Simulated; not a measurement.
# H9N3Si2: molecular dynamics, part 2 of 2

Purpose: to follow the molecule's vibrations and see whether its bonds hold. The start is relaxed first. Runs: 250 steps of 0.5 fs at constant energy, with velocities drawn for 100 K; 250 steps of 0.5 fs at constant energy, with velocities drawn for 400 K. SMILES of the start: N[Si](N)(N)[SiH3].

RKS PBE0-D4/6-31G.

## (9) More of the same log: dynamics from the start

The log, continued (excerpt; [...] marks lines left out):

```text
md step    71: t =    35.50 fs  T =   200.0 K  F+E_penalty+E_count = -20358.00219133 eV  E_kin = 0.310181 eV  conserved = -20357.69201039 eV  (24 SCF iters, 3 dispersion substeps)
[...]
md step    94: t =    47.00 fs  T =   135.4 K  F+E_penalty+E_count = -20357.90068277 eV  E_kin = 0.210068 eV  conserved = -20357.69061501 eV  (25 SCF iters, 3 dispersion substeps)
[...]
md step   117: t =    58.50 fs  T =   238.3 K  F+E_penalty+E_count = -20358.06085331 eV  E_kin = 0.369623 eV  conserved = -20357.69123029 eV  (23 SCF iters, 3 dispersion substeps)
[...]
md step   140: t =    70.00 fs  T =   203.2 K  F+E_penalty+E_count = -20358.00682835 eV  E_kin = 0.315246 eV  conserved = -20357.69158242 eV  (24 SCF iters, 3 dispersion substeps)
[...]
md step   161: t =    80.50 fs  T =   217.4 K  F+E_penalty+E_count = -20358.02886258 eV  E_kin = 0.337207 eV  conserved = -20357.69165587 eV  (24 SCF iters, 3 dispersion substeps)
md step   162: t =    81.00 fs  T =   204.9 K  F+E_penalty+E_count = -20358.00870931 eV  E_kin = 0.317827 eV  conserved = -20357.69088264 eV  (24 SCF iters, 3 dispersion substeps)
```

## (10) The output, continued: dynamics from the start

The log, continued (excerpt; [...] marks lines left out):

```text
md step   163: t =    81.50 fs  T =   195.8 K  F+E_penalty+E_count = -20357.99411696 eV  E_kin = 0.303754 eV  conserved = -20357.69036272 eV  (24 SCF iters, 3 dispersion substeps)
[...]
md step   181: t =    90.50 fs  T =   166.9 K  F+E_penalty+E_count = -20357.94934758 eV  E_kin = 0.258921 eV  conserved = -20357.69042647 eV  (24 SCF iters, 3 dispersion substeps)
[...]
md step   199: t =    99.50 fs  T =   241.7 K  F+E_penalty+E_count = -20358.06532848 eV  E_kin = 0.374867 eV  conserved = -20357.69046161 eV  (24 SCF iters, 3 dispersion substeps)
[...]
md step   217: t =   108.50 fs  T =   145.6 K  F+E_penalty+E_count = -20357.91600982 eV  E_kin = 0.225825 eV  conserved = -20357.69018471 eV  (24 SCF iters, 3 dispersion substeps)
[...]
Atom 4 at     0.482827     1.126658     3.032131 Å, force    -0.098680    -0.066405    -0.201048 eV/Å
Atom 5 at     1.687137     0.082708    -0.537553 Å, force    -0.407925     0.260348    -0.230690 eV/Å
Atom 6 at     2.449460    -0.434715    -0.101813 Å, force    -0.589981     0.295989    -0.214293 eV/Å
Atom 7 at     1.918733     0.577432    -1.393609 Å, force     0.178591    -0.237879     0.240701 eV/Å
Atom 8 at    -0.783620     1.477328    -0.762264 Å, force    -1.117744    -1.012851     0.204488 eV/Å
Atom 9 at    -1.810516     1.493592    -0.796397 Å, force     0.834368     0.054709    -0.228389 eV/Å
Atom 10 at    -0.364251     2.374408    -0.747590 Å, force     0.437936     0.776783    -0.007973 eV/Å
Atom 11 at    -0.873041    -1.398306    -0.620714 Å, force    -0.673936    -0.703315    -1.199259 eV/Å
Atom 12 at    -1.646462    -1.741721    -0.101928 Å, force    -0.551212    -0.387447     0.835542 eV/Å
Atom 13 at    -0.935010    -1.790708    -1.567842 Å, force     0.632177     0.655829     0.536089 eV/Å
Dipole moment:    -0.176310     0.095068    -0.272557 e Å
```

Run time: 19 min. Hardware: 1 thread of Arm Neoverse V1, shared host; peak memory 0.17 GiB.

## (11) What the atoms did

The trajectory, every 13 steps (energies from step 0):

```csv
time (fs),T (K),potential energy change (meV/atom),total energy change (meV/atom)
0.0,400,0.0,0.00
6.5,194,23.0,0.19
13.0,146,28.2,0.07
19.5,190,23.4,0.16
26.0,160,26.7,0.08
32.5,182,24.3,0.13
39.0,248,16.9,0.06
45.5,150,27.8,0.15
52.0,162,26.5,0.11
58.5,238,18.0,0.11
65.0,212,21.0,0.14
71.5,203,21.9,0.06
78.0,171,25.5,0.15
84.5,203,21.9,0.07
91.0,173,25.3,0.15
97.5,220,20.0,0.07
104.0,208,21.5,0.17
110.5,167,25.9,0.04
117.0,130,30.1,0.17
123.5,239,17.9,0.06
125.0,213,20.8,0.10
```

time (fs), T (K) and a bar:
```
      0.0        400 ##############################
      5.5        229 ############
     11.0        147 ###
     16.5        142 ##
     21.5        221 ###########
     27.0        165 #####
     32.5        182 ######
     38.0        209 #########
     43.5        208 #########
     49.0        159 ####
     54.5        172 #####
     60.0        248 ##############
     65.0        212 ##########
     70.5        212 ##########
     76.0        162 ####
     81.5        196 ########
     87.0        151 ###
     92.5        202 #########
     98.0        225 ###########
    103.5        220 ###########
    108.5        146 ###
    114.0        122 
    119.5        203 #########
    125.0        213 ##########
```

Maxima of the velocity power spectrum (cm⁻¹, relative height; resolution about 530 cm⁻¹): 800 (100), 1670 (32), 3740 (30).

## (12) Snapshots as a file

Positions (Å) and forces (eV/Å):

```xyz
14
time_fs=18.0 T=197 dE=0.3153
Si    0.026    0.004   -0.043   -0.159    0.023   -0.597
Si    0.006   -0.154    2.289   -0.096    0.598    0.628
H    -1.402   -0.448    2.771    0.186   -0.074    0.015
H     0.994   -1.011    3.081   -0.208    0.138   -0.369
H     0.265    1.307    2.664    0.019   -0.329    0.147
N     1.684    0.149   -0.596   -0.147    0.404    0.269
H     2.460   -0.279   -0.123    0.145    0.014   -0.147
H     1.886    0.948   -1.177    0.411   -0.202   -0.244
N    -0.753    1.386   -0.819   -0.465   -0.198    0.428
H    -1.759    1.459   -0.754    0.088   -0.087   -0.111
H    -0.329    2.209   -1.194    0.395    0.263    0.022
N    -1.001   -1.300   -0.585    0.401    0.590   -0.035
H    -1.053   -2.120   -0.022   -0.417   -0.720   -0.122
H    -1.281   -1.317   -1.554   -0.152   -0.419    0.116
14
time_fs=35.5 T=200 dE=0.3110
Si    0.047   -0.009   -0.062   -0.110   -0.354   -0.067
Si   -0.034   -0.118    2.310    0.566   -0.063    0.392
H    -1.390   -0.591    2.812    0.191    0.105   -0.126
H     1.019   -1.069    2.920   -0.367    0.298   -0.204
H     0.245    1.267    2.903   -0.109   -0.383   -0.170
N     1.739    0.207   -0.646   -0.789   -0.640    0.543
H     2.385   -0.523   -0.374    0.238    0.325   -0.108
H     2.056    0.815   -1.390   -0.251   -0.208    0.120
N    -0.759    1.372   -0.751    0.012    0.416   -0.300
H    -1.751    1.521   -0.827    0.039   -0.223    0.138
H    -0.203    2.146   -1.054    0.072    0.443   -0.097
N    -1.014   -1.348   -0.587    1.351    1.514    0.539
H    -1.189   -2.163   -0.042   -0.302   -0.509   -0.192
H    -1.337   -1.216   -1.522   -0.540   -0.721   -0.469
14
time_fs=53.5 T=190 dE=0.3261
Si    0.054   -0.029   -0.081   -0.476    1.043    0.674
Si   -0.045   -0.091    2.325    0.297   -0.665   -0.290
H    -1.395   -0.657    2.729    0.122    0.120    0.002
H     0.987   -1.130    2.762   -0.174    0.225    0.165
H     0.187    1.190    3.102    0.000   -0.133   -0.276
N     1.699    0.170   -0.644    0.115   -0.091   -0.833
H     2.526   -0.379   -0.439   -0.358    0.179    0.147
H     1.675    0.557   -1.587    0.537    0.005    0.236
N    -0.724    1.437   -0.730   -0.842   -1.339   -0.013
H    -1.734    1.358   -0.804    0.297    0.300   -0.138
H    -0.368    2.363   -0.776    0.422    0.448    0.045
N    -0.969   -1.365   -0.613    0.628    0.955    0.454
H    -1.118   -2.060    0.086   -0.514   -0.772   -0.117
H    -1.399   -1.438   -1.516   -0.054   -0.274   -0.056
14
time_fs=71.5 T=203 dE=0.3072
Si    0.020    0.018   -0.054   -0.031   -0.970   -0.520
Si   -0.028   -0.121    2.302   -0.137    0.311   -0.012
H    -1.429   -0.522    2.677   -0.043   -0.026    0.001
H     0.898   -1.023    3.050    0.221   -0.209   -0.052
H     0.183    1.260    2.848    0.030    0.125    0.103
N     1.659    0.108   -0.712    0.647    0.072    1.143
H     2.408   -0.107   -0.057   -0.042   -0.079   -0.472
H     1.988    0.496   -1.587   -0.486   -0.076    0.147
N    -0.734    1.445   -0.718   -0.727   -0.194   -0.031
H    -1.687    1.562   -1.047    0.416   -0.193    0.268
H    -0.241    2.277   -0.495    0.158    0.995   -0.242
N    -0.921   -1.380   -0.576    0.328    0.983   -1.339
H    -1.240   -2.162   -0.058   -0.166   -0.464    0.534
H    -1.000   -1.470   -1.590   -0.168   -0.276    0.473
14
time_fs=89.5 T=173 dE=0.3538
Si    0.001    0.019   -0.059    0.564    0.562   -0.087
Si   -0.014   -0.128    2.284   -0.440    0.421   -0.385
H    -1.413   -0.449    2.707   -0.143   -0.137    0.160
H     0.935   -1.031    2.968    0.317   -0.376    0.111
H     0.251    1.264    2.727    0.119    0.322    0.280
N     1.657    0.068   -0.629    0.673    0.587   -0.749
H     2.555   -0.141   -0.202   -0.702   -0.103    0.156
H     1.758    0.421   -1.577    0.184   -0.090    0.216
N    -0.761    1.517   -0.683   -0.860   -2.287    0.023
H    -1.710    1.373   -1.033    0.521    0.545    0.146
H    -0.308    2.373   -0.873    0.359    0.804   -0.082
N    -0.886   -1.375   -0.620   -0.342   -0.558   -0.514
H    -1.260   -1.966    0.084   -0.505   -0.466    0.717
H    -0.884   -1.878   -1.502    0.254    0.775    0.009
14
time_fs=107.0 T=187 dE=0.3321
Si    0.008    0.032   -0.077   -1.147   -0.394    0.183
Si   -0.015   -0.097    2.275    0.419   -0.415   -0.090
H    -1.288   -0.570    2.897   -0.304    0.004   -0.071
H     0.983   -1.169    2.606    0.172   -0.129    0.192
H     0.420    1.122    3.013    0.046    0.290    0.006
N     1.681    0.110   -0.604    0.543   -0.783    0.372
H     2.297   -0.495   -0.054   -0.010    0.488   -0.372
H     2.068    0.344   -1.513   -0.434    0.067    0.273
N    -0.788    1.464   -0.682   -0.681   -0.397   -0.283
H    -1.788    1.528   -0.867    0.705   -0.043    0.075
H    -0.233    2.260   -0.878    0.188    0.911   -0.198
N    -0.903   -1.405   -0.601    0.553   -0.253   -1.524
H    -1.603   -1.978   -0.182   -0.277    0.118    1.076
H    -0.781   -1.761   -1.555    0.228    0.535    0.361
14
time_fs=125.0 T=213 dE=0.2910
Si   -0.036    0.020   -0.074    1.413    0.626   -0.003
Si    0.019   -0.102    2.280    0.054   -0.413    0.003
H    -1.332   -0.523    2.803    0.016    0.025    0.142
H     1.000   -1.222    2.585   -0.127    0.127    0.123
H     0.483    1.127    3.032   -0.099   -0.066   -0.201
N     1.687    0.083   -0.538   -0.408    0.260   -0.231
H     2.450   -0.435   -0.102   -0.590    0.296   -0.214
H     1.919    0.577   -1.394    0.179   -0.238    0.241
N    -0.784    1.477   -0.762   -1.118   -1.013    0.204
H    -1.810    1.494   -0.796    0.834    0.055   -0.228
H    -0.364    2.374   -0.748    0.438    0.777   -0.008
N    -0.873   -1.398   -0.621   -0.674   -0.703   -1.199
H    -1.647   -1.742   -0.102   -0.551   -0.387    0.836
H    -0.935   -1.791   -1.568    0.632    0.656    0.536
```

Reading of run 2. The temperature starts at 400 K and averages 191 K in the second half, where it ranges from 109 to 292 K; a mean near half the start is what vibrations about a minimum give, since they share energy equally between motion and strain. The total energy strays from its start by at most 0.20 meV/atom, 0.9 % of the mean kinetic energy, so a step of 0.5 fs is short enough over this time. The bonding pattern survives the run.

## (13) Summary of results

The summary covers parts 1 to 2.

```
                                 quantity                                    value
                  relaxation of the start                 11 moves, 0.944 eV lower
                            run 1: length                      250 steps of 0.5 fs
  run 1: temperature, first and last step                             100 and 38 K
          run 1: temperature, second half               mean 51 K, from 34 to 66 K
     run 1: potential energy, second half   +5 meV/atom from this run's first step
run 1: largest change of the total energy                            0.08 meV/atom
            run 1: bonds formed or broken                                        0
                            run 2: length                      250 steps of 0.5 fs
  run 2: temperature, first and last step                            400 and 213 K
          run 2: temperature, second half            mean 191 K, from 109 to 292 K
     run 2: potential energy, second half  +23 meV/atom from this run's first step
run 2: largest change of the total energy                            0.20 meV/atom
            run 2: bonds formed or broken                                        0
```

In words: Mean temperatures of the second halves: 51 K, 191 K. No bond formed or broke in any run. 125 fs on 14 atoms is far too short and small for converged averages. The nuclei move classically, without zero-point motion, which matters most for hydrogen. In so small a basis the energies are only a sketch.
